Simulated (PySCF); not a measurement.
# C₇H₁₀O: a tour of settings, part 2 of 2

PySCF 2.14.0. Atoms count from 0. Earlier steps stand in the parts before.

### Step 5. NMR shieldings: KT2/pcSseg-1

Job settings and geometry (Å):

```
{"job": {"kind": "nmr", "xc": "KT2", "basis": "pcSseg-1", "pop": true, "scf": {"aux": "def2-universal-jkfit", "conv": 1e-06}}, "charge": 0, "multiplicity": 1}
C     -3.283743    -0.415404    -0.259016
C     -1.981481    -0.534853    -1.049570
C     -0.830146    -0.914146    -0.161472
C      0.228944    -0.155904     0.008687
C      1.026263     1.038004    -0.259400
C      1.523119     0.132036     0.578361
O      2.494379    -0.273065     1.369630
C      3.607386     0.604550     1.457395
H     -3.524949    -1.363362     0.217462
H     -4.107196    -0.138633    -0.914521
H     -3.187231     0.341827     0.516086
H     -1.760111     0.415147    -1.538920
H     -2.109068    -1.294206    -1.827732
H     -0.914827    -1.853867     0.365855
H      1.119856     1.962719    -0.772795
H      4.342387     0.105719     2.085163
H      3.316864     1.555930     1.911215
H      4.030796     0.793824     0.467638
```

With the program's defaults for keys left out, this is: GIAO KT2/pcSseg-1 NMR shielding, non-relativistic, gas phase.

The program printed:

```text
final grid: 143384 points
cycle   1  E = -353.6085050890  dE =  1.109e+00  |g| = 7.562e-01  |ddm| = 3.918e+00
cycle   2  E = -353.3080136146  dE =  3.005e-01  |g| = 1.357e+00  |ddm| = 2.212e+00
cycle   3  E = -353.7174464544  dE = -4.094e-01  |g| = 3.398e-01  |ddm| = 1.722e+00
cycle   4  E = -353.7455075701  dE = -2.806e-02  |g| = 9.666e-02  |ddm| = 4.331e-01
cycle   5  E = -353.7474049998  dE = -1.897e-03  |g| = 4.294e-02  |ddm| = 1.400e-01
cycle   6  E = -353.7478508156  dE = -4.458e-04  |g| = 1.351e-02  |ddm| = 6.288e-02
cycle   7  E = -353.7478925224  dE = -4.171e-05  |g| = 4.939e-03  |ddm| = 1.635e-02
cycle   8  E = -353.7478982648  dE = -5.742e-06  |g| = 1.053e-03  |ddm| = 4.914e-03
cycle   9  E = -353.7478984807  dE = -2.159e-07  |g| = 3.781e-04  |ddm| = 1.469e-03
converged SCF energy = -353.7478984807

GIAO shielding tensors (ppm)
atom      isotropic    diamagn.    paramagn.     s11        s22        s33       span
  0 C      166.093     246.639     -80.546    151.822    161.327    185.130     33.309
  1 C      155.464     249.117     -93.652    145.032    154.910    166.451     21.419
  2 C      108.953     260.021    -151.068     47.499    120.262    159.099    111.600
  3 C       72.672     247.020    -174.347    -23.748     72.733    169.032    192.780
  4 C       96.043     257.459    -161.416     24.575     84.095    179.460    154.885
  5 C       32.225     264.119    -231.894    -59.041     48.214    107.503    166.544
  6 O      212.955     397.090    -184.135     65.865    246.145    326.855    260.990
  7 C      125.797     243.623    -117.826     96.229     97.519    183.642     87.413
  8 H       30.708      28.938       1.769     27.179     28.929     36.014      8.835
  9 H       30.415      26.992       3.423     26.176     27.721     37.348     11.171
 10 H       30.791      30.536       0.255     27.263     29.486     35.624      8.361
 11 H       29.678      32.962      -3.284     25.488     29.789     33.757      8.269
 12 H       29.260      30.005      -0.745     24.381     28.395     35.005     10.624
 13 H       27.518      34.398      -6.880     23.931     28.367     30.257      6.327
 14 H       25.605      34.996      -9.392     24.468     24.773     27.573      3.104
 15 H       27.445      26.315       1.130     23.869     25.566     32.901      9.033
 16 H       27.574      27.994      -0.420     24.370     25.503     32.849      8.479
 17 H       27.610      27.738      -0.128     24.505     25.547     32.777      8.272
```

Wall time 49 s (1 thread of Intel Xeon Platinum 8259CL at 2.50GHz, shared host); peak memory 0.65 GiB.

This run: δ C5 153.4, C3 112.9, C4 89.6, C2 76.6, H14 6.02, H13 4.10 ppm.

### Step 6. NMR shieldings: KT3/pcSseg-0

Job settings and geometry (Å):

```
{"job": {"kind": "nmr", "xc": "KT3", "basis": "pcSseg-0", "pop": false, "scf": {"max_cycle": 67}}, "charge": 0, "multiplicity": 1}
C     -3.382255    -0.427866    -0.266786
C     -2.040925    -0.550899    -1.081057
C     -0.855050    -0.941570    -0.166316
C      0.235812    -0.160581     0.008948
C      1.057051     1.069144    -0.267182
C      1.568813     0.135997     0.595712
O      2.569210    -0.281257     1.410719
C      3.715608     0.622686     1.501117
H     -3.630697    -1.404263     0.223986
H     -4.230412    -0.142792    -0.941957
H     -3.282848     0.352082     0.531569
H     -1.812914     0.427601    -1.585088
H     -2.172340    -1.333032    -1.882564
H     -0.942272    -1.909483     0.376831
H      1.153452     2.021601    -0.795979
H      4.472659     0.108891     2.147718
H      3.416370     1.602608     1.968551
H      4.151720     0.817639     0.481667
```

Method: GIAO KT3/pcSseg-0 NMR shielding, non-relativistic, gas phase.

The program printed:

```text
final grid: 143384 points
cycle   1  E = -352.3861631175  dE =  6.089e-01  |g| = 6.342e-01  |ddm| = 4.357e+00
cycle   2  E = -351.9900129444  dE =  3.962e-01  |g| = 1.453e+00  |ddm| = 2.381e+00
cycle   3  E = -352.4564003722  dE = -4.664e-01  |g| = 3.180e-01  |ddm| = 1.776e+00
cycle   4  E = -352.4820997791  dE = -2.570e-02  |g| = 1.171e-01  |ddm| = 5.247e-01
cycle   5  E = -352.4853136338  dE = -3.214e-03  |g| = 4.339e-02  |ddm| = 1.918e-01
cycle   6  E = -352.4858171029  dE = -5.035e-04  |g| = 1.325e-02  |ddm| = 7.201e-02
cycle   7  E = -352.4858596991  dE = -4.260e-05  |g| = 3.646e-03  |ddm| = 1.602e-02
cycle   8  E = -352.4858628789  dE = -3.180e-06  |g| = 1.498e-03  |ddm| = 5.570e-03
cycle   9  E = -352.4858634602  dE = -5.813e-07  |g| = 2.947e-04  |ddm| = 2.404e-03
cycle  10  E = -352.4858634854  dE = -2.519e-08  |g| = 9.897e-05  |ddm| = 5.832e-04
cycle  11  E = -352.4858634880  dE = -2.554e-09  |g| = 2.815e-05  |ddm| = 1.687e-04
cycle  12  E = -352.4858634882  dE = -2.606e-10  |g| = 3.099e-06  |ddm| = 5.894e-05
converged SCF energy = -352.4858634882

GIAO shielding tensors (ppm)
atom      isotropic    diamagn.    paramagn.     s11        s22        s33       span
  0 C      162.558     245.627     -83.069    149.005    156.403    182.265     33.259
  1 C      152.993     245.722     -92.730    139.099    153.555    166.324     27.225
  2 C       99.938     254.526    -154.589     36.757    107.572    155.485    118.728
  3 C       66.380     269.501    -203.121    -28.282     58.652    168.770    197.052
  4 C       81.272     261.789    -180.516      1.892     70.292    171.632    169.739
  5 C       24.098     263.949    -239.851    -73.242     36.893    108.642    181.885
  6 O      181.300     401.389    -220.089     10.950    224.368    308.581    297.631
  7 C      118.905     242.325    -123.420     87.147     90.162    179.405     92.258
  8 H       31.141      28.280       2.861     27.812     29.535     36.078      8.266
  9 H       30.960      28.033       2.926     26.941     28.451     37.487     10.546
 10 H       31.163      27.654       3.508     27.752     30.034     35.701      7.949
 11 H       30.231      30.683      -0.452     25.765     30.869     34.060      8.295
 12 H       30.039      30.732      -0.693     25.308     29.323     35.486     10.178
 13 H       28.468      31.500      -3.032     25.121     29.463     30.819      5.699
 14 H       26.434      30.831      -4.397     24.396     26.025     28.882      4.486
 15 H       27.861      25.690       2.171     24.200     26.131     33.254      9.054
 16 H       28.102      26.364       1.738     24.886     26.156     33.262      8.376
 17 H       28.128      26.313       1.815     24.994     26.148     33.241      8.247
```

Run time: 21 s. Hardware: 1 thread of Intel Xeon Platinum 8259CL at 2.50GHz, shared host; peak memory 0.48 GiB.

All coordinates were scaled by 1.03, so these values belong to a distorted geometry and are kept out of the summary. Its HOMO lies at -4.55 eV, against -6.72 eV in step 2 (OPBE/MINI), a different level, so the two don't compare directly.

### Step 7. Run by run: NMR shifts

Isotropic shieldings (ppm) of some atoms, chosen among heavy atoms and hydrogens apart, with basis size and wall time:

```
                          run     C5     C3     C4     C2    H14    H13     O6  functions  time
                    OPBE/MINI  109.2  138.0  138.1  153.3  24.18  26.45  265.5         50  19 s
HSE06/6-31++G** in chloroform   47.6   84.1  107.5  125.6  25.54  27.74  239.2        204  40 s
                 KT2/pcSseg-1   32.2   72.7   96.0  109.0  25.60  27.52  213.0        186  49 s
```

### Step 8. What came out

The summary covers parts 1 to 2.

| quantity | value |
| --- | --- |
| ¹³C shifts against TMS (OPBE/MINI) | 112.7, 83.8, 83.8, 68.5, 63.5, 26.0, 21.9 ppm |
| ¹H shifts against TMS (OPBE/MINI, means over atoms taken as alike) | 6.47, 4.20, 4.06, 1.91, 0.95 ppm |
| ¹⁷O shifts against H2O (OPBE/MINI) | 98.9 ppm |
| surface potential, least and greatest | -1.25 V and 1.23 V |
| largest coupling of the table (PBE0/pcSseg-1) | ¹J(C,H) C4–H14, 202.0 Hz |
| range of the shielding of C5 | 32.2 to 109.2 ppm |
| property runs in this session | 5, of which 0 failed and 2 gave unsound results |

In words: Single values in the summary come from the first run of each kind that ended normally (OPBE/MINI; PBE0/pcSseg-1), which need not be the best level. A minimal basis gives no usable values, so read them as a test of settings alone. At OPBE/MINI: The largest span, 362 ppm, is at O6, where the paramagnetic term is -109 ppm. By nearest atom (OPBE/MINI), the HOMO sits on C2 36 %; C3, C4 about 18 % each and the LUMO on C4, C5 about 38 % each; O6 12 %. Of the pairs tabulated at PBE0/pcSseg-1, C4–H14 couples most strongly (202.0 Hz; Fermi contact 201.6 Hz). Couplings across rotatable bonds belong to this one conformer; where others are populated, the observed values are averages. Across the 3 runs the shielding of C5 moves most, between 32.2 (KT2/pcSseg-1) and 109.2 ppm (OPBE/MINI). A minimal basis is unusable for shieldings, so that end is no result. Couplings from bases without tight functions are rough.
